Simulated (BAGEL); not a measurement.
# GeH2 (SMILES [GeH2]): FCI/STO-3G (density fitting with qzvpp-jkfit)

What is the energy change on altering one bond length of GeH2 at FCI/STO-3G (density fitting with qzvpp-jkfit)? 

Program for the calculation: BAGEL 1.2.2.

4 further runs of the same task are left out: 1 that didn't finish, 3 set aside as unsound or not needed. Runs told in other sessions of the task aren't counted.

## 1. The structure to begin with

GeH2: 3 atoms, total charge 0, spin state singlet. SMILES: `[GeH2]`. Geometry: relaxed at PBE0-D4/def2-TZVP.

Bond lengths: Ge1–H2 1.595 Å, Ge1–H3 1.594 Å. Angles: H2–Ge1–H3 90.6°.

## 2. The energy at FCI/STO-3G (density fitting with qzvpp-jkfit)

input.json reads:

```json
{ "bagel" : [

{
  "title" : "molecule",
  "basis" : "sto-3g",
  "df_basis" : "qzvpp-jkfit",
  "angstrom" : "true",
  "geometry" : [
    { "atom" : "Ge", "xyz" : [      -0.570100,       0.405100,      -0.263700 ] },
    { "atom" : "H", "xyz" : [       0.783000,       0.743600,       0.509000 ] },
    { "atom" : "H", "xyz" : [      -0.212900,      -1.148700,      -0.245300 ] }
  ]
},

{ "title" : "hf" },

{ "title" : "fci", "nstate" : 1, "ncore" : 9 }

]}
```

Command:

```
$ BAGEL_NUM_THREADS=1 BAGEL input.json > input.out
```

What it wrote:

```text
* using 1 threads per process

  ===============================================================
  ===============================================================

  *** Geometry ***

  { "atom" : "Ge", "xyz" : [     -1.077333,      0.765528,     -0.498321 ] },
  { "atom" : "H", "xyz" : [      1.479656,      1.405200,      0.961871 ] },
  { "atom" : "H", "xyz" : [     -0.402323,     -2.170728,     -0.463550 ] },

  Number of auxiliary basis functions:      302

  Since a DF basis is specified, we compute 2- and 3-index integrals:
    o Being stored without compression. Storage requirement is 0.001 GB

  Number of basis functions:       20
  Number of electrons      :       34

    * METHOD: MOLECULE                             0.05

  *** RHF ***

  === Nuclear Repulsion ===
    21.4737020281

      * DIIS with orbital gradients will be used.

  === RHF iteration (sto-3g) ===
      0      -2052.81490452          0.00433848           0.00
      1      -2052.82102540          0.00114750           0.00
      2      -2052.82148131          0.00033734           0.00
      3      -2052.82151885          0.00005402           0.00
      4      -2052.82151969          0.00002128           0.00
      5      -2052.82151985          0.00000637           0.00
      6      -2052.82151987          0.00000122           0.00
      7      -2052.82151987          0.00000021           0.00
      8      -2052.82151987          0.00000003           0.00
      9      -2052.82151987          0.00000001           0.00
    * SCF iteration converged.

    * Permanent dipole moment:
           (   -0.095081,     0.067621,    -0.043973) a.u.

    * METHOD: HF                                   0.09

  ---------------------------
        FCI calculation
  ---------------------------

  Performs exactly the same way as Knowles & Handy 1984 CPL

  o alpha-beta strings
      length:           330
  o size of the space
      determinant space:  27225
      spin-adapted space: 9075

  o single displacement lists (alpha)
      length:          5280
  o single displacement lists (beta)
      length:          5280

     guess   0:   closed 11111111...          open ...........

  === FCI iteration ===

      0  0     -2052.82151987     1.42e-03      0.03
      1  0     -2052.87051241     4.43e-04      0.03
      2  0     -2052.87421198     1.12e-04      0.03
      3  0     -2052.87441836     3.29e-05      0.03
      4  0     -2052.87443664     1.07e-05      0.03
      5  0     -2052.87443838     3.36e-06      0.03
      6  0     -2052.87443856     1.11e-06      0.03
      7  0     -2052.87443858     4.08e-07      0.03
      8  0     -2052.87443858     1.46e-07      0.03
      9  0     -2052.87443858     4.22e-08      0.03
     10  0     -2052.87443858     1.32e-08      0.03
     11  0     -2052.87443858     4.63e-09      0.03
     12  0     -2052.87443858     1.64e-09      0.03
     13  0     -2052.87443858     4.92e-10      0.03
     14  0     -2052.87443858     1.41e-10      0.03
     15  0 *   -2052.87443858     5.28e-11      0.03

     * ci vector, state   0, <S^2> = -0.0000
       22222222...     0.9696460054
       2222222.2..    -0.1181667569
       222222.2.2.    -0.0765439032
       2222222..2.    -0.0688568627
       222222.2..2    -0.0550676634

    * METHOD: FCI                                  0.49

  ===============================================================
```

Wall time 0.77 s (1 thread of Arm Neoverse V2, shared host).

## 3. The distorted shape at the same level

fci.json reads:

```json
{ "bagel" : [

{
  "title" : "molecule",
  "basis" : "sto-3g",
  "df_basis" : "qzvpp-jkfit",
  "angstrom" : true,
  "geometry" : [
    { "atom" : "Ge", "xyz" : [      -0.623680,       0.638169,      -0.266460 ] },
    { "atom" : "H", "xyz" : [       0.729420,       0.976669,       0.506240 ] },
    { "atom" : "H", "xyz" : [      -0.212900,      -1.148700,      -0.245300 ] }
  ]
},

{
  "title" : "hf"
},

{
  "title" : "fci",
  "nstate" : 1,
  "ncore" : 9
}

]}
```

Command:

```
$ BAGEL_NUM_THREADS=1 BAGEL fci.json > fci.out
```

What it wrote:

```text
* using 1 threads per process

  ===============================================================
  ===============================================================

  *** Geometry ***

  { "atom" : "Ge", "xyz" : [     -1.178584,      1.205965,     -0.503536 ] },
  { "atom" : "H", "xyz" : [      1.378404,      1.845637,      0.956655 ] },
  { "atom" : "H", "xyz" : [     -0.402323,     -2.170728,     -0.463550 ] },

  Number of auxiliary basis functions:      302

  Since a DF basis is specified, we compute 2- and 3-index integrals:
    o Being stored without compression. Storage requirement is 0.001 GB

  Number of basis functions:       20
  Number of electrons      :       34

    * METHOD: MOLECULE                             0.05

  *** RHF ***

  === Nuclear Repulsion ===
    20.0716311964

      * DIIS with orbital gradients will be used.

  === RHF iteration (sto-3g) ===
      0      -2052.77859741          0.00644041           0.00
      1      -2052.78990160          0.00120503           0.00
      2      -2052.79032981          0.00042256           0.00
      3      -2052.79039300          0.00006726           0.00
      4      -2052.79039425          0.00002006           0.00
      5      -2052.79039439          0.00000725           0.00
      6      -2052.79039441          0.00000161           0.00
      7      -2052.79039441          0.00000039           0.00
      8      -2052.79039441          0.00000003           0.00
      9      -2052.79039441          0.00000001           0.00
    * SCF iteration converged.

    * Permanent dipole moment:
           (   -0.065016,    -0.111674,    -0.047904) a.u.

    * METHOD: HF                                   0.09

  ---------------------------
        FCI calculation
  ---------------------------

  Performs exactly the same way as Knowles & Handy 1984 CPL

  o alpha-beta strings
      length:           330
  o size of the space
      determinant space:  27225
      spin-adapted space: 9075

  o single displacement lists (alpha)
      length:          5280
  o single displacement lists (beta)
      length:          5280

     guess   0:   closed 11111111...          open ...........

  === FCI iteration ===

      0  0     -2052.79039441     1.45e-03      0.03
      1  0     -2052.84728569     4.77e-04      0.03
      2  0     -2052.85181089     1.20e-04      0.03
      3  0     -2052.85206493     3.32e-05      0.03
      4  0     -2052.85208623     1.04e-05      0.03
      5  0     -2052.85208827     3.44e-06      0.03
      6  0     -2052.85208848     9.35e-07      0.03
      7  0     -2052.85208849     2.77e-07      0.03
      8  0     -2052.85208850     8.47e-08      0.03
      9  0     -2052.85208850     2.47e-08      0.03
     10  0     -2052.85208850     7.22e-09      0.03
     11  0     -2052.85208850     2.32e-09      0.03
     12  0     -2052.85208850     7.27e-10      0.03
     13  0     -2052.85208850     2.56e-10      0.03
     14  0 *   -2052.85208850     8.91e-11      0.03

     * ci vector, state   0, <S^2> = -0.0000
       22222222...     0.9624772114
       2222222.2..    -0.1025485340
       222222.2.2.    -0.0920970949
       2222222..2.    -0.0906974995
       222222.2..2    -0.0612395530
       222222ab.2.     0.0588652777
       222222ba.2.     0.0588652777
       22222b2a2..     0.0546463081
       22222a2b2..     0.0546463081
       22222.222..    -0.0540257972

    * METHOD: FCI                                  0.48

  ===============================================================
```

Wall time 0.75 s (1 thread of Arm Neoverse V2, shared host).

## 4. Results

At FCI/STO-3G (density fitting with qzvpp-jkfit), 9 core orbitals frozen:

| quantity | value |
| --- | --- |
| first shape: total energy | -2052.87444 Eh |
| distorted shape: total energy | -2052.85209 Eh |
| energy change with the Ge1–H3 bond stretched from 1.594 to 1.834 Å | 0.608 eV |

**Reading.** With the Ge1–H3 bond stretched from 1.594 to 1.834 Å the energy rises by 0.61 eV (58.7 kJ/mol). The first shape isn't relaxed at this level, so the change isn't measured from a minimum. The minimal basis adds a large error of its own.
